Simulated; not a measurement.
# PtSeS3: what a guessed cell relaxes into, part 2 of 2

The task: take a trial cell of PtSeS3 to zero force and stress.

DFT PBE, scalar-relativistic, plane waves, PAW.

## (6) Full relaxation

The end of the coarse run is made exact in the group found at a tolerance of 0.06 Å and reduced to its primitive cell.

input.yaml reads:

```yaml
crystal:
  lattice:
    - [4.6852945559, 0.0, 0.0]
    - [0.0, 4.6852945559, 0.0]
    - [0.0, 0.0, 4.6852945559]
  atoms:
    - { symbol: Pt, position: [0.5, 0.5, 0.5] }
    - { symbol: Se, position: [0.0, 0.0, 0.0] }
    - { symbol: S, position: [0.0, 0.5, 0.5] }
    - { symbol: S, position: [0.5, 0.5, 0.0] }
    - { symbol: S, position: [0.5, 0.0, 0.5] }
basis:
  ecutwfc: 420
kpoints:
  mp_grid: { grid: [8, 8, 8] }
hamiltonian:
  xc: pbe
scf:
  occupations: { method: gaussian, width: 0.1 }
output:
  forces: true
  stress: true
  eigenvalues: true
  write_density: true
  write_potential: true
  elf: true
  volumetric_format: npy
relax:
  adjacent_minimum: "off"
  f_tol: 0.01
  max_steps: 80
  cell: { stress_tol: 0.05 }
```

The run is started by

```sh
$ dft run input.yaml --threads 1 --pin off --max-ram 2560MiB --backend cpu --events-out ev --progress --plain --runs-dir out
```

Output:

```text
Warning: RAYON_NUM_THREADS=1 ignored (pool sized by the plan → 1); use --threads N
Engine: dft, aarch64-unknown-linux-gnu
Pseudopotentials: kind: paw
Pseudopotential: Pt, paw, valence charge 18, recommended cutoff 420 eV (normal), Pt.paw
Pseudopotential: Se, paw, valence charge 16, recommended cutoff 420 eV (normal), Se.paw
Pseudopotential: S, paw, valence charge 6, recommended cutoff 420 eV (normal), S.paw
Functional definition: PBE
  parameter kappa = 0.804
  parameter beta = 0.06672455060314922
  exchange = pbe_x(kappa = kappa, mu = beta*pi^2/3)
  correlation = pbe_c(beta = beta)
Crystal: 5 atoms, lattice volume = 102.852 Å³
Basis set: ecut = 420 eV, 2007 PW (Γ), exchange–correlation on 64×64×64 points (8 copies of the dense FFT grid, shifted against one another)
Bands: 32, of which v1, the nominal top of the filled ones, is band 26 counted from 1 (25 counted from 0)
Symmetry: 48 space group operations
Space group: Pm-3m (ITA 221), of the structure as read, at distance tolerance 4.7e-5 Å
k-points: 35 of 512
Non-local potential: Pt, projectors of the file, l = 0: 3, l = 1: 2, l = 2: 2, l = 3: 1
Non-local potential: Se, projectors of the file, l = 0: 2, l = 1: 2, l = 2: 3, l = 3: 1
Non-local potential: S, projectors of the file, l = 0: 2, l = 1: 2, l = 2: 2
PAW form: soft (Blöchl's): semilocal exchange-correlation on the pseudo side does not see the compensation charge
PAW one-centre angular grid: Pt, 590 points (default); XC on 64 Gauss nodes
PAW one-centre angular grid: Se, 590 points (default); XC on 64 Gauss nodes
PAW one-centre angular grid: S, 110 points (default); XC on 64 Gauss nodes
Initial density: superposition of atomic densities (neutral atoms: chi_scale 0, normalization atom), corrected by the library's trained network
Initial wavefunctions: pseudopotential atomic-orbital guess
Functional: x = pbe(κ = 0.804, μ = 0.2195149727645171), c = pbe(β = 0.06672455060314922)
SCF iter   1: F=—  HF=-20694.757308 eV  |F-HF|=—  |Δ(HF+E_count)|=         —  Δρ=9.23e-3  dr2=1.73e-1  ethr=1.77e-3  ⟨swp⟩=6.3  Hψ=4705  notcnv=0
preconditioner: auto → Kerker (q_TF=auto, 2.435 Å⁻¹)  [metal: Δε(μ)=0.030 eV  Ē_g=8.507 eV  σ=0.100 eV  W_gap=0.17  n_scr=26 (ndim 8)  ℏωp=21.3 eV  f_vac=0.000  D(μ)=6.06/eV (n_scr^D=56)]
SCF iter   2: F=—  HF=-20694.741094 eV  |F-HF|=—  |Δ(HF+E_count)|=   1.62e-2  Δρ=4.87e-3  dr2=5.81e-2  ethr=3.32e-4  ⟨swp⟩=1.0  Hψ=1401  notcnv=0
SCF iter   3: F=—  HF=-20694.733491 eV  |F-HF|=—  |Δ(HF+E_count)|=   7.60e-3  Δρ=8.61e-4  dr2=2.38e-3  ethr=1.12e-4  ⟨swp⟩=1.0  Hψ=1086  notcnv=0  defer=2
SCF iter   4: F=—  HF=-20694.733277 eV  |F-HF|=—  |Δ(HF+E_count)|=   2.14e-4  Δρ=2.73e-4  dr2=6.76e-5  ethr=4.58e-6  ⟨swp⟩=2.0  Hψ=1623  notcnv=0  defer=2
SCF iter   5: F=—  HF=-20694.733457 eV  |F-HF|=—  |Δ(HF+E_count)|=   1.80e-4  Δρ=8.05e-5  dr2=7.73e-6  ethr=1.30e-7  ⟨swp⟩=2.0  Hψ=1815  notcnv=0  defer=2
SCF iter   6: F=—  HF=-20694.733457 eV  |F-HF|=—  |Δ(HF+E_count)|=   4.79e-7  Δρ=2.04e-5  dr2=3.11e-7  ethr=1.49e-8  ⟨swp⟩=2.4  Hψ=1934  notcnv=0  defer=2
SCF iter   7: F=-20694.733457 eV  HF=-20694.733457 eV  |F-HF|=6.38e-9  |Δ(HF+E_count)|=   8.26e-8  Δρ=5.21e-6  dr2=5.00e-8  ethr=1.92e-10  ⟨swp⟩=11.1  Hψ=7247  notcnv=0
SCF 1 converged in 7 iterations: F = -20694.733457 eV  dr2 = 5.00e-8
relax step   1: F+E_penalty+E_count = -20694.73345739 eV  Δ(F+E_penalty+E_count) = +0.000e0 eV  max|allowed force component| = 4.733e-28 eV/Å  Δτ_max = 0.0000 Å  P = +0.286 GPa  Ω = 102.852 Å³  (7 SCF iters, dr2 threshold 1.00e-7 eV, accepted)
Crystal: 5 atoms, lattice volume = 103.171 Å³
Initial density: handed on by an earlier stage of this run
Initial wavefunctions: those handed on with the density
iter 1 solved again at ethr=2.62e-7 eV; its pass at ethr=3.10e-3 eV (dr2=1.36e-4 eV) is discarded
SCF iter   1: F=—  HF=-20694.733558 eV  |F-HF|=—  |Δ(HF+E_count)|=         —  Δρ=3.07e-4  dr2=1.71e-4  ethr=2.62e-7  ⟨swp⟩=2.6  Hψ=5171  notcnv=0
preconditioner: auto → Kerker (q_TF=auto, 2.434 Å⁻¹)  [metal: Δε(μ)=0.017 eV  Ē_g=8.496 eV  σ=0.100 eV  W_gap=0.09  n_scr=26 (ndim 8)  ℏωp=21.3 eV  f_vac=0.000  D(μ)=6.14/eV (n_scr^D=56)]
SCF iter   2: F=—  HF=-20694.733730 eV  |F-HF|=—  |Δ(HF+E_count)|=   1.72e-4  Δρ=1.55e-4  dr2=4.40e-5  ethr=2.62e-7  ⟨swp⟩=1.0  Hψ=1120  notcnv=0
SCF iter   3: F=—  HF=-20694.733723 eV  |F-HF|=—  |Δ(HF+E_count)|=   7.23e-6  Δρ=2.83e-5  dr2=1.23e-6  ethr=8.47e-8  ⟨swp⟩=1.0  Hψ=1121  notcnv=0
iter 4 did not close the SCF: its close was put off for the readings that it lacked (scf_convergence_deferred on its scf_iter line)
SCF iter   4: F=-20694.733722 eV  HF=-20694.733722 eV  |F-HF|=1.65e-8  |Δ(HF+E_count)|=   1.85e-7  Δρ=4.94e-6  dr2=1.71e-8  ethr=2.37e-9  ⟨swp⟩=2.5  Hψ=1902  notcnv=0
iter 5 did not close the SCF: its close was put off for the readings that it lacked (scf_convergence_deferred on its scf_iter line)
SCF iter   5: F=-20694.733722 eV  HF=-20694.733722 eV  |F-HF|=3.54e-9  |Δ(HF+E_count)|=   5.36e-9  Δρ=1.94e-6  dr2=4.56e-9  ethr=3.29e-11  ⟨swp⟩=2.0  Hψ=1867  notcnv=0
SCF iter   6: F=-20694.733722 eV  HF=-20694.733722 eV  |F-HF|=6.91e-11  |Δ(HF+E_count)|=  3.27e-11  Δρ=5.36e-7  dr2=1.44e-10  ethr=8.77e-12  ⟨swp⟩=4.8  Hψ=5719  notcnv=0
SCF 2 converged in 6 iterations: F = -20694.733722 eV  dr2 = 1.44e-10
relax step   2: F+E_penalty+E_count = -20694.73372237 eV  Δ(F+E_penalty+E_count) = -2.650e-4 eV  max|allowed force component| = 1.738e-29 eV/Å  Δτ_max = 0.0000 Å  P = +0.017 GPa  Ω = 103.171 Å³  energy of the carried Pulay correction = -3.669e-5 eV  (6 SCF iters, dr2 threshold 2.05e-7 eV, accepted)
Initial wavefunctions: pseudopotential atomic-orbital guess (no wavefunctions were taken with the density)
iter 1 solved again at ethr=2.04e-7 eV; its pass at ethr=3.10e-3 eV (dr2=1.06e-4 eV) is discarded
SCF iter   1: F=—  HF=-20694.733571 eV  |F-HF|=—  |Δ(HF+E_count)|=         —  Δρ=5.32e-6  dr2=7.39e-9  ethr=2.04e-7  ⟨swp⟩=3.0  Hψ=7506  notcnv=0
eigensolver tolerance schedule: the retry pair's looser diagonalisation over-reported the residual by 14352.15 of it (diagonalisation noise at 17.13 of the residual, at the tolerance the schedule requests for it); recorded, not acted on — ethr = c·dr2/N_el stays at c = 1.0e-1
preconditioner: auto → Kerker (q_TF=auto, 2.434 Å⁻¹)  [metal: Δε(μ)=0.019 eV  Ē_g=8.496 eV  σ=0.100 eV  W_gap=0.10  n_scr=26 (ndim 8)  ℏωp=21.3 eV  f_vac=0.000  D(μ)=6.13/eV (n_scr^D=56)]
SCF iter   2: F=—  HF=-20694.733769 eV  |F-HF|=—  |Δ(HF+E_count)|=   1.98e-4  Δρ=2.83e-6  dr2=1.98e-9  ethr=1.42e-11  ⟨swp⟩=3.1  Hψ=2571  notcnv=0
SCF iter   3: F=—  HF=-20694.733769 eV  |F-HF|=—  |Δ(HF+E_count)|=  8.15e-10  Δρ=1.33e-6  dr2=3.80e-10  ethr=3.80e-12  ⟨swp⟩=1.1  Hψ=1124  notcnv=0
iter 4 did not close the SCF: its close was put off for the readings that it lacked (scf_convergence_deferred on its scf_iter line)
SCF iter   4: F=-20694.733769 eV  HF=-20694.733769 eV  |F-HF|=7.28e-12  |Δ(HF+E_count)|=  3.06e-10  Δρ=9.00e-8  dr2=6.16e-12  ethr=1.00e-12  ⟨swp⟩=2.6  Hψ=1914  notcnv=0
iter 5 did not close the SCF: its close was put off for the readings that it lacked (scf_convergence_deferred on its scf_iter line)
SCF iter   5: F=-20694.733769 eV  HF=-20694.733769 eV  |F-HF|=0.00e0  |Δ(HF+E_count)|=  7.28e-12  Δρ=3.04e-8  dr2=1.29e-12  ethr=1.00e-12  ⟨swp⟩=1.0  Hψ=1120  notcnv=0
iter 6 did not close the SCF: its close was put off for the readings that it lacked (scf_convergence_deferred on its scf_iter line)
SCF iter   6: F=-20694.733769 eV  HF=-20694.733769 eV  |F-HF|=0.00e0  |Δ(HF+E_count)|=    0.00e0  Δρ=8.89e-9  dr2=1.27e-13  ethr=1.00e-12  ⟨swp⟩=1.0  Hψ=1120  notcnv=0
iter 7 did not close the SCF: its close was put off for the readings that it lacked (scf_convergence_deferred on its scf_iter line)
SCF iter   7: F=-20694.733769 eV  HF=-20694.733769 eV  |F-HF|=1.46e-11  |Δ(HF+E_count)|=  7.28e-12  Δρ=4.13e-9  dr2=2.54e-14  ethr=1.00e-12  ⟨swp⟩=1.0  Hψ=1120  notcnv=0
SCF iter   8: F=-20694.733769 eV  HF=-20694.733769 eV  |F-HF|=0.00e0  |Δ(HF+E_count)|=  7.28e-12  Δρ=1.53e-9  dr2=2.30e-15  ethr=1.00e-12  ⟨swp⟩=2.5  Hψ=3191  notcnv=0
SCF 3 converged in 8 iterations: F = -20694.733769 eV  dr2 = 2.30e-15
relax step   3: F+E_penalty+E_count = -20694.73376922 eV  Δ(F+E_penalty+E_count) = -4.685e-5 eV  max|allowed force component| = 2.359e-29 eV/Å  Δτ_max = 0.0000 Å  P = +0.017 GPa  Ω = 103.171 Å³  stress off target by 1.65e-2 GPa  SCF on the basis re-selected at this cell (its energy is not comparable with the rows above)  (8 SCF iters)
basis re-selected at this cell: Δ(F+E_penalty+E_count) = -4.685e-5 eV, ΔP = -0.000 GPa vs the last step (what re-selecting the basis moved, of the pressure what is left beyond the Pulay correction that the steps carried, after the strain that the cell walked since its last selection, with what the two solves' SCF thresholds leave and, on support functions, any second-order correction that the steps lacked; it is no measure of the basis error at this ecutwfc). This SCF's stress stands 1.65e-2 GPa from its target on what of the cell is left free (relax.cell.stress_tol is 5.00e-2 GPa) and its largest allowed force component is 2.36e-29 eV/Å (relax.f_tol is 1.00e-2 eV/Å): within both
SCF converged after 8 iterations
Free energy (F): -20694.733769 eV
Harris-Foulkes:  -20694.733769 eV  (|F-HF|=0.00e0)
Internal energy: -20694.703133 eV  (E = F + TS)
E sigma→0 (E₀):  -20694.718451 eV
Entropy (-TS):   -0.030636 eV (-6.127 meV/atom)
Fermi energy:    8.202849 eV
--- Per-component energies (eV) ---
  E_band       = -753.206450
  E_kinetic    = 1067.384382
  E_local      = -5482.582020  (includes V_loc(G=0)·N_el)
  E_nonlocal   = -307.839811
  E_hartree    = 2356.389873
  E_xc         = -651.300905
  E_vxc        = -655.473670  (∫ρ·V_xc dr)
  E_paw        = -13167.416813  (= ΣΔE_a)
  E_vpaw       = -87.474711  (= ΣTr[D̂ρ^β])
  E_aug_tail   = -0.000365  (compensation charges beyond the density's cutoff)
  E_ewald      = -4509.337476
  E_smearing   = -0.030636  (= −TS)
  E_closure    = -0.000000  (closes the sum)
  Σ components = -20694.733769   (vs F -20694.733769, Δ=0.00e0)
--- Forces (eV/Å), atoms counted from 1 ---
  atom   1  Pt    -0.00000000     0.00000000     0.00000000
  atom   2  Se    -0.00000000     0.00000000    -0.00000000
  atom   3  S      0.00000000    -0.00000000    -0.00000000
  atom   4  S     -0.00000000     0.00000000     0.00000000
  atom   5  S     -0.00000000     0.00000000     0.00000000
  max |Σ_I F_I| component: 2.93e-29 eV/Å
--- Stress (GPa, compression-positive) ---
        0.016537       0.000000      -0.000000
        0.000000       0.016537      -0.000000
       -0.000000      -0.000000       0.016537
  P = ⅓ Tr σ = 0.0165 GPa (0.165 kbar)
--- Band table (eV; the first three rows and the last of 35) ---
  k-point 0: bands = ["-90.9765", "-45.2208", "-45.2208", "-45.2208", "-39.8439", "-39.8439", "-39.8436", "-39.8436", "-39.8436", "-6.1782", "-4.1860", "-4.1860", "-3.3693", "3.5139", "3.5139", "3.5139", "4.3766", "4.3766", "4.3766", "6.0338", "6.0338", "6.6419", "6.6419", "6.6419", "7.1132", "7.1132", "7.1132", "9.2926", "9.2926", "9.2926", "10.5975", "14.1785"]
  k-point 1: bands = ["-90.9765", "-45.2209", "-45.2208", "-45.2208", "-39.8439", "-39.8439", "-39.8436", "-39.8436", "-39.8436", "-6.1023", "-4.1893", "-4.1818", "-3.3982", "3.1515", "3.5084", "3.5084", "4.3419", "4.3419", "4.3792", "5.6929", "6.0362", "6.6539", "6.6539", "7.0246", "7.1469", "7.2000", "7.2000", "9.1066", "9.2119", "9.2119", "11.1007", "14.4272"]
  k-point 2: bands = ["-90.9765", "-45.2211", "-45.2208", "-45.2208", "-39.8439", "-39.8439", "-39.8436", "-39.8436", "-39.8436", "-5.8900", "-4.2774", "-4.1717", "-3.3993", "2.3179", "3.4837", "3.4837", "4.2870", "4.2870", "4.3856", "5.6891", "6.0434", "6.6887", "6.6887", "6.8240", "7.3577", "7.3577", "7.4128", "8.7533", "9.0695", "9.0695", "12.4984", "15.1456"]
  k-point 34: bands = ["-90.9765", "-45.2215", "-45.2215", "-45.2215", "-39.8439", "-39.8439", "-39.8437", "-39.8437", "-39.8437", "-4.0201", "-4.0201", "-4.0201", "-3.7886", "0.4043", "1.5329", "1.5329", "2.3294", "2.3294", "2.3294", "6.2602", "6.2602", "6.2602", "8.5377", "8.5377", "8.5377", "9.8640", "9.8640", "9.8640", "13.1931", "13.1931", "14.6287", "14.6287"]
--- Relaxed structure (2 steps of the walk, 2 accepted, 1 SCFs on fresh bases) ---
  F+E_penalty+E_count = -20694.73376922 eV   max|allowed force component| = 2.359e-29 eV/Å   (the final SCF, on the basis selected at the relaxed cell)
  cell:  # Å, volume = 103.1714 Å³
    - [4.690147411751027, 1.6049416203226967e-35, 3.2098832406453934e-35]
    - [3.2098832406453934e-35, 4.690147411751027, -1.6049416203226967e-35]
    - [3.2098832406453934e-35, -2.407412430484045e-35, 4.690147411751027]
  atoms:
    - { symbol: Pt, position: [0.5, 0.5, 0.5] }
    - { symbol: Se, position: [8.358188598102224e-35, 1.0276461391109292e-36, 2.740389704295811e-36] }
    - { symbol: S, position: [-7.57032655811718e-35, 0.5, 0.5] }
    - { symbol: S, position: [0.5, 0.5, -2.397840991258835e-36] }
    - { symbol: S, position: [0.5, 6.165876834665574e-36, 0.5] }
```

Wall time 20 s (1 thread of Arm Neoverse V1, shared host); peak memory 0.42 GiB.

The steps of the relaxation:

```csv
step,E - E(step 1) (eV/cell),largest force component (eV/Å),pressure (GPa),volume (Å³)
1,0.0000,0.0000,0.29,102.85
2,-0.0003,0.0000,0.02,103.17
3,-0.0003,0.0000,0.02,103.17
```

Step 1 is the start. Step 3 repeats the geometry before it on a plane-wave basis chosen anew for that cell, so its energy need not be comparable with the rows above.

|  | before | after | change |
| --- | --- | --- | --- |
| a (Å) | 4.685 | 4.690 | +0.1 % |
| b (Å) | 4.685 | 4.690 | +0.1 % |
| c (Å) | 4.685 | 4.690 | +0.1 % |
| volume (Å³/atom) | 20.57 | 20.63 | +0.3 % |
| shortest distance (Å) | 2.343 | 2.345 | +0.1 % |
| space group (0.01 Å) | Pm-3m | Pm-3m | same |

The run keeps the 48 symmetry operations of the start, so it could not have lowered the symmetry.

Density in a lattice plane of the grid's cell (edges 4.69 and 4.69 Å, at 0.500 of the third edge), which holds Pt and S.

Values in e/Å³, 12 rows by 12 columns:
```
 0.03  0.04  0.07  0.22  0.69  1.11  0.88  1.11  0.69  0.22  0.07  0.04
 0.07  0.07  0.07  0.14  0.38  0.78  0.98  0.78  0.38  0.14  0.07  0.07
 0.27  0.22  0.14  0.15  0.28  0.53  0.68  0.53  0.28  0.15  0.14  0.22
 0.87  0.69  0.38  0.28  0.53  1.48  2.24  1.48  0.53  0.28  0.38  0.69
 0.94  1.11  0.78  0.53  1.48  6.11  8.61  6.11  1.48  0.53  0.78  1.11
 0.00  0.88  0.98  0.68  2.24  8.61 11.97  8.61  2.24  0.68  0.98  0.88
 0.94  1.11  0.78  0.53  1.48  6.11  8.61  6.11  1.48  0.53  0.78  1.11
 0.87  0.69  0.38  0.28  0.53  1.48  2.24  1.48  0.53  0.28  0.38  0.69
 0.27  0.22  0.14  0.15  0.28  0.53  0.68  0.53  0.28  0.15  0.14  0.22
 0.07  0.07  0.07  0.14  0.38  0.78  0.98  0.78  0.38  0.14  0.07  0.07
 0.03  0.04  0.07  0.22  0.69  1.11  0.88  1.11  0.69  0.22  0.07  0.04
 0.02  0.03  0.07  0.27  0.87  0.94  0.00  0.94  0.87  0.27  0.07  0.03
```
Columns run along the first of these edges and rows up along the second, over one cell in 12 and 12 even steps from the bottom left corner. Atoms in the plane (fractional): Pt at (0.50, 0.50), S at (1.00, 0.50), S at (0.50, 1.00).

ELF in the same plane.

Values, 12 rows by 12 columns:
```
0.03 0.03 0.11 0.61 0.84 0.70 0.33 0.70 0.84 0.61 0.11 0.03
0.20 0.11 0.06 0.23 0.61 0.77 0.80 0.77 0.61 0.23 0.06 0.11
0.74 0.61 0.23 0.13 0.26 0.35 0.37 0.35 0.26 0.13 0.23 0.61
0.87 0.84 0.61 0.26 0.27 0.38 0.39 0.38 0.27 0.26 0.61 0.84
0.45 0.70 0.77 0.35 0.38 0.65 0.66 0.65 0.38 0.35 0.77 0.70
0.03 0.33 0.80 0.37 0.39 0.66 0.66 0.66 0.39 0.37 0.80 0.33
0.45 0.70 0.77 0.35 0.38 0.65 0.66 0.65 0.38 0.35 0.77 0.70
0.87 0.84 0.61 0.26 0.27 0.38 0.39 0.38 0.27 0.26 0.61 0.84
0.74 0.61 0.23 0.13 0.26 0.35 0.37 0.35 0.26 0.13 0.23 0.61
0.20 0.11 0.06 0.23 0.61 0.77 0.80 0.77 0.61 0.23 0.06 0.11
0.03 0.03 0.11 0.61 0.84 0.70 0.33 0.70 0.84 0.61 0.11 0.03
0.02 0.03 0.20 0.74 0.87 0.45 0.03 0.45 0.87 0.74 0.20 0.03
```
Columns run along the first of these edges and rows up along the second, over one cell in 12 and 12 even steps from the bottom left corner. Atoms in the plane (fractional): Pt at (0.50, 0.50), S at (1.00, 0.50), S at (0.50, 1.00).

Both are smooth fields of the valence electrons: close to the nuclei they are not physical.

Maxima of ELF outside the ion cores: 0.88 beside S, off the lines to its neighbours, 0.8 Å from S; 0.80 in the shell around S, 0.8 Å from S; 0.80 in the shell around Se, 0.8 Å from Se.

## (7) Outcome

What follows sums up all 2 parts. Changes of volume or cell count from the first structure of part 1.

```
                              quantity                                                                      value
symmetry at the end (tolerance 0.05 Å)                                                space group Pm-3m (No. 221)
                     conventional cell  a = 4.690 Å, b = 4.690 Å, c = 4.690 Å, α = 90.00°, β = 90.00°, γ = 90.00°
                                volume                                                              20.63 Å³/atom
              energy over the elements                                                              +0.71 eV/atom
                       gap on the mesh                                                               none (metal)
```

The space group Pm-3m (No. 221) is kept, and the volume per atom shrinks by 9.0 % from the first guess. The formation energy is positive, so the separate elements lie lower. No finished test with a distortion of lower symmetry is shown, so the end may be a saddle point. The runs treat Pt without spin-orbit coupling. Other magnetic orders were not searched.
